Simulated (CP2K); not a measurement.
# SnH2F (SMILES [F][SnH2]): UPBE/DZVP-MOLOPT-SR-GTH (core potential)

What is the vertical doublet–quartet gap of SnH2F at UPBE/DZVP-MOLOPT-SR-GTH (core potential)? 

Program for the calculation: CP2K 2026.2.

### 1 The molecule

SnH2F: 4 atoms, total charge 0, spin state doublet. As SMILES, `[F][SnH2]`. Geometry: relaxed at PBE0-D4/def2-TZVP.

Bond lengths: F1–Sn2 1.932 Å, Sn2–H3 1.726 Å, Sn2–H4 1.726 Å. Angles: F1–Sn2–H3 103.3°, F1–Sn2–H4 103.3°, H3–Sn2–H4 113.3°.

### 2 A single-point energy at UPBE/DZVP-MOLOPT-SR-GTH (core potential)

Input file molecule.xyz:

```xyz
4

F     -1.552600    -0.190000     0.640700
Sn     0.028300    -0.242200    -0.468300
H      1.184100    -1.054400     0.524100
H      0.395700     1.426200    -0.716700
```

Input file calc.inp:

```
&FORCE_EVAL
   METHOD QS
   &DFT
      BASIS_SET_FILE_NAME BASIS_MOLOPT
      POTENTIAL_FILE_NAME GTH_POTENTIALS
      CHARGE 0
      MULTIPLICITY 2
      SPIN_POLARIZED T
      &QS
         METHOD GPW
         EPS_DEFAULT 1.0E-10
      &END QS
      &MGRID
         CUTOFF 400
         REL_CUTOFF 50
         NGRIDS 4
      &END MGRID
      &POISSON
         PERIODIC NONE
         POISSON_SOLVER MULTIPOLE
      &END POISSON
      &SCF
         SCF_GUESS ATOMIC
         EPS_SCF 1.0E-05
         MAX_SCF 40
         &OT ON
            MINIMIZER DIIS
            PRECONDITIONER FULL_ALL
         &END OT
         &OUTER_SCF
            EPS_SCF 1.0E-05
            MAX_SCF 2
         &END OUTER_SCF
      &END SCF
      &XC
         &XC_FUNCTIONAL PBE
         &END XC_FUNCTIONAL
      &END XC
      &PRINT
         &MOMENTS
            PERIODIC F
            REFERENCE COM
            MAX_MOMENT 1
         &END MOMENTS
         &MO_CUBES
            NLUMO 2
            NHOMO -1
            WRITE_CUBE F
         &END MO_CUBES
         &HIRSHFELD OFF
         &END HIRSHFELD
      &END PRINT
   &END DFT
   &SUBSYS
      &CELL
         ABC [angstrom] 9.7 9.5 8.4
         PERIODIC NONE
      &END CELL
      &TOPOLOGY
         COORD_FILE_NAME molecule.xyz
         COORD_FILE_FORMAT XYZ
         &CENTER_COORDINATES
         &END CENTER_COORDINATES
      &END TOPOLOGY
      &KIND F
         BASIS_SET DZVP-MOLOPT-SR-GTH-q7
         POTENTIAL GTH-PBE-q7
      &END KIND
      &KIND Sn
         BASIS_SET DZVP-MOLOPT-SR-GTH-q4
         POTENTIAL GTH-PBE-q4
      &END KIND
      &KIND H
         BASIS_SET DZVP-MOLOPT-SR-GTH-q1
         POTENTIAL GTH-PBE-q1
      &END KIND
   &END SUBSYS
&END FORCE_EVAL

&GLOBAL
   PROJECT_NAME calc
   RUN_TYPE ENERGY
   PRINT_LEVEL MEDIUM
&END GLOBAL
```

The run is started by

```sh
$ OMP_NUM_THREADS=1 cp2k.psmp -i calc.inp > calc.out 2>&1
```

Output, cut to the lines that bear on the results:

```text
CP2K| version string:                                       CP2K version 2026.2
[...]
 GLOBAL| Method name                                                        CP2K
[...]
 GLOBAL| Run type                                                         ENERGY
[...]
 DFT| Spin unrestricted (spin-polarized) Kohn-Sham calculation               UKS
 DFT| Multiplicity                                                             2
[...]
 DFT| Charge                                                                   0
[...]
 FUNCTIONAL| PBE:
 QS| Method:                                                                 GPW
[...]
 QS| Density cutoff [a.u.]:                                                200.0
[...]
 QS| Relative density cutoff [a.u.]:                                        25.0
[...]
                             - Atoms:                                          4
[...]
                             - Spherical basis functions:                     36
[...]
 Number of electrons:                                                          7
[...]
     1 OT DIIS     0.15E+00    1.5     0.18243147       -27.5313175042 -2.75E+01
[...]
     3 OT DIIS     0.15E+00    1.6     0.00000250       -28.8413089424 -4.03E-08
  *** SCF run converged in     3 steps ***
[...]
  Overlap energy of the core charge distribution:               0.00000084981163
  Self energy of the core charge distribution:                -74.59373876965874
  Core Hamiltonian energy:                                     20.66578372536813
  Hartree energy:                                              31.43995244997632
  Exchange-correlation energy:                                 -6.35330719794280
  Total energy:                                               -28.84130894244546
[...]
                     Mulliken Population Analysis
 #  Atom  Element  Kind  Atomic population (alpha,beta) Net charge  Spin moment
       1     F        1         3.783889     3.741850    -0.525740     0.042039
       2     Sn       2         2.212074     1.425047     0.362879     0.787027
       3     H        3         0.502009     0.416252     0.081738     0.085757
       4     H        3         0.502028     0.416850     0.081122     0.085178
 # Total charge and spin        7.000000     6.000000     0.000000     1.000000
[...]
  Dipole moment [Debye]
    X=  0.2220848E+01 Y= -0.9097980E-01 Z= -0.1589623E+01  Total=      2.7326438
[...]
 HOMO - LUMO gap [eV] :    3.652865
 ENERGY| Total FORCE_EVAL ( QS ) energy [hartree]            -28.841308942445458
[...]
```

Run time: 74 s. Hardware: 1 thread of Arm Neoverse V1, shared host; peak memory 0.84 GiB.

### 3 The quartet

Input file molecule.inp:

```
&GLOBAL
    PROJECT molecule
    RUN_TYPE ENERGY
    PRINT_LEVEL MEDIUM
&END GLOBAL
&FORCE_EVAL
    METHOD Quickstep
    &DFT
        BASIS_SET_FILE_NAME BASIS_MOLOPT
        POTENTIAL_FILE_NAME GTH_POTENTIALS
        MULTIPLICITY 4
        SPIN_POLARIZED T
        &QS
            METHOD GPW
            EPS_DEFAULT 1.0E-10
        &END QS
        &MGRID
            CUTOFF 400
            REL_CUTOFF 50
            NGRIDS 4
        &END MGRID
        &POISSON
            PERIODIC NONE
            POISSON_SOLVER MULTIPOLE
        &END POISSON
        &SCF
            SCF_GUESS ATOMIC
            EPS_SCF 1.0E-05
            MAX_SCF 40
            &OT
                MINIMIZER DIIS
                PRECONDITIONER FULL_ALL
            &END OT
            &OUTER_SCF
                EPS_SCF 1.0E-05
                MAX_SCF 2
            &END OUTER_SCF
        &END SCF
        &XC
            &XC_FUNCTIONAL PBE
            &END XC_FUNCTIONAL
        &END XC
        &PRINT
            &MOMENTS
                PERIODIC F
                REFERENCE COM
                MAX_MOMENT 1
            &END MOMENTS
            &MO_CUBES
                NLUMO 2
                NHOMO -1
                WRITE_CUBE F
            &END MO_CUBES
            &HIRSHFELD OFF
            &END HIRSHFELD
        &END PRINT
    &END DFT
    &SUBSYS
        &CELL
            ABC 9.7 9.5 8.4
            PERIODIC NONE
        &END CELL
        &COORD
            F      3.481650     4.374100     4.878700
            Sn     5.062550     4.321900     3.769700
            H      6.218350     3.509700     4.762100
            H      5.429950     5.990300     3.521300
        &END COORD
        &KIND F
            BASIS_SET DZVP-MOLOPT-SR-GTH-q7
            POTENTIAL GTH-PBE-q7
        &END KIND
        &KIND Sn
            BASIS_SET DZVP-MOLOPT-SR-GTH-q4
            POTENTIAL GTH-PBE-q4
        &END KIND
        &KIND H
            BASIS_SET DZVP-MOLOPT-SR-GTH-q1
            POTENTIAL GTH-PBE-q1
        &END KIND
    &END SUBSYS
&END FORCE_EVAL
```

The run is started by

```sh
$ OMP_NUM_THREADS=1 cp2k.psmp -i molecule.inp -o molecule.out
```

Output, cut to the lines that bear on the results:

```text
CP2K| version string:                                       CP2K version 2026.2
[...]
 GLOBAL| Method name                                                        CP2K
[...]
 GLOBAL| Run type                                                         ENERGY
[...]
 DFT| Spin unrestricted (spin-polarized) Kohn-Sham calculation               UKS
 DFT| Multiplicity                                                             4
[...]
 DFT| Charge                                                                   0
[...]
 FUNCTIONAL| PBE:
 QS| Method:                                                                 GPW
[...]
 QS| Density cutoff [a.u.]:                                                200.0
[...]
 QS| Relative density cutoff [a.u.]:                                        25.0
[...]
                             - Atoms:                                          4
[...]
                             - Spherical basis functions:                     36
[...]
 Number of electrons:                                                          8
[...]
     1 OT DIIS     0.15E+00    1.5     0.16402640       -27.4342985990 -2.74E+01
[...]
    36 OT DIIS     0.15E+00    1.6     0.00000902       -28.6216115524 -3.23E-08
  *** SCF run converged in    36 steps ***
[...]
  Overlap energy of the core charge distribution:               0.00000084981163
  Self energy of the core charge distribution:                -74.59373876965874
  Core Hamiltonian energy:                                     20.69326230745701
  Hartree energy:                                              31.56456662715661
  Exchange-correlation energy:                                 -6.28570256713259
  Total energy:                                               -28.62161155236608
[...]
                     Mulliken Population Analysis
 #  Atom  Element  Kind  Atomic population (alpha,beta) Net charge  Spin moment
       1     F        1         3.786607     3.473812    -0.260419     0.312795
       2     Sn       2         2.962450     1.034693     0.002857     1.927757
       3     H        3         0.625479     0.245013     0.129508     0.380467
       4     H        3         0.625463     0.246482     0.128055     0.378981
 # Total charge and spin        8.000000     5.000000    -0.000000     3.000000
[...]
 HOMO - LUMO gap [eV] :    1.146188
 ENERGY| Total FORCE_EVAL ( QS ) energy [hartree]            -28.621611552366083
[...]
```

It took 62 s on 1 thread of Arm Neoverse V1, shared host; peak memory 0.84 GiB.

### 4 Summary of results

Level: UPBE/DZVP-MOLOPT-SR-GTH (core potential).

```
                                        quantity         value
                           doublet: total energy  -28.84131 Eh
                          doublet: dipole moment        2.73 D
     doublet: HOMO energy (highest over α and β)      -5.55 eV
      doublet: LUMO energy (lowest over α and β)      -4.00 eV
                                   doublet: ⟨S²⟩         0.752
                           quartet: total energy  -28.62161 Eh
                          quartet: dipole moment        1.65 D
     quartet: HOMO energy (highest over α and β)      -2.18 eV
                                   quartet: ⟨S²⟩         3.755
vertical energy of the quartet above the doublet      5.978 eV
```

In words: At this shape the quartet lies 5.98 eV (138 kcal/mol) above the doublet.
